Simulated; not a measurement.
This script for vertical spin-state energies of C2H5AlBBr, SMILES Br[CH]1B[CH2][AlH]1 with the Python package of the program (0.2.0) holds a mistake.

Script `spin_c2h5albbr.py`:
```python
"""Vertical spin-state energies of C2H5AlBBr."""

import logging
import sys

import dft
from ase import Atoms

logging.basicConfig(stream=sys.stdout, format="%(name)s: %(message)s")
log = logging.getLogger("dft_job")
log.setLevel(logging.INFO)

BASIS_SET = "def2-SVP"
XC = "cam_b3lyp"

atoms = Atoms(["Br", "C", "B", "C", "Al", "H", "H", "H", "H", "H"], positions=[
    [-1.176, 0.2469, 2.3005],
    [-1.0433, 0.03, 0.3802],
    [-0.1565, 1.1869, -0.2781],
    [1.0116, 0.0814, -0.7329],
    [0.0716, -1.5379, -0.0285],
    [-2.0296, 0.0004, -0.1197],
    [-0.1788, 2.3608, -0.3657],
    [1.9686, 0.2631, -0.2716],
    [1.0167, 0.0554, -1.7939],
    [1.2011, -5.52577, 1.84336],
])
geometry = dft.Crystal.molecule_from_ase(atoms)

setup = (
    geometry.calculation()
    .basis(gaussian=BASIS_SET)  # atom-centred Gaussian functions
    .functional(XC)
)
found = {}
for unpaired in [0, 2]:
    report = setup.spin("collinear", total=unpaired).run(threads=1, backend="cpu").report
    s = unpaired / 2
    found[unpaired] = report["free_energy_ev"]
    log.info(f"2S+1 = {unpaired + 1}: E = {found[unpaired]:.5f} eV, <S^2> = {abs(report['mean_field']['state']['spin_squared']):.3f} (pure state {s * (s + 1):.2f})")
lowest = min(found, key=found.get)
for unpaired, e in found.items():
    log.info(f"multiplicity {unpaired + 1}: {23.060548 * (e - found[lowest]):.1f} kcal/mol above the lowest")
```

```console
$ python spin_c2h5albbr.py
dft_job: 2S+1 = 1: E = -79457.98535 eV, <S^2> = 0.997 (pure state 0.00)
dft_job: 2S+1 = 3: E = -79457.96169 eV, <S^2> = 2.005 (pure state 2.00)
dft_job: multiplicity 1: 0.0 kcal/mol above the lowest
dft_job: multiplicity 3: 0.5 kcal/mol above the lowest
```

No error stopped it. What is wrong with the input all the same?

The fault: one atom is pulled far from the rest. Mended:

`spin_c2h5albbr.py`:
```python
"""Vertical spin-state energies of C2H5AlBBr."""

import logging
import sys

import dft
from ase import Atoms

logging.basicConfig(stream=sys.stdout, format="%(name)s: %(message)s")
log = logging.getLogger("dft_job")
log.setLevel(logging.INFO)

BASIS_SET = "def2-SVP"
XC = "cam_b3lyp"

atoms = Atoms(["Br", "C", "B", "C", "Al", "H", "H", "H", "H", "H"], positions=[
    [-1.176, 0.2469, 2.3005],
    [-1.0433, 0.03, 0.3802],
    [-0.1565, 1.1869, -0.2781],
    [1.0116, 0.0814, -0.7329],
    [0.0716, -1.5379, -0.0285],
    [-2.0296, 0.0004, -0.1197],
    [-0.1788, 2.3608, -0.3657],
    [1.9686, 0.2631, -0.2716],
    [1.0167, 0.0554, -1.7939],
    [0.5988, -2.7381, 0.9127],
])
geometry = dft.Crystal.molecule_from_ase(atoms)

setup = (
    geometry.calculation()
    .basis(gaussian=BASIS_SET)  # atom-centred Gaussian functions
    .functional(XC)
)
found = {}
for unpaired in [0, 2]:
    report = setup.spin("collinear", total=unpaired).run(threads=1, backend="cpu").report
    s = unpaired / 2
    found[unpaired] = report["free_energy_ev"]
    log.info(f"2S+1 = {unpaired + 1}: E = {found[unpaired]:.5f} eV, <S^2> = {abs(report['mean_field']['state']['spin_squared']):.3f} (pure state {s * (s + 1):.2f})")
lowest = min(found, key=found.get)
for unpaired, e in found.items():
    log.info(f"multiplicity {unpaired + 1}: {23.060548 * (e - found[lowest]):.1f} kcal/mol above the lowest")
```

After the fix:

```console
$ python spin_c2h5albbr.py
dft_job: 2S+1 = 1: E = -79461.28088 eV, <S^2> = 0.000 (pure state 0.00)
dft_job: 2S+1 = 3: E = -79459.09873 eV, <S^2> = 2.008 (pure state 2.00)
dft_job: multiplicity 1: 0.0 kcal/mol above the lowest
dft_job: multiplicity 3: 50.3 kcal/mol above the lowest
```

Caveats:
- Total energies depend on the basis set; only differences at equal settings carry meaning.
- The geometry is a force-field or estimated start, not a minimum of this method, and the basis set is short of its limit. All parts are taken at fixed geometry, without zero-point energy.
- Timing: 27 s on 1 thread of Arm Neoverse V2, on a shared host, peak memory 0.55 GiB.
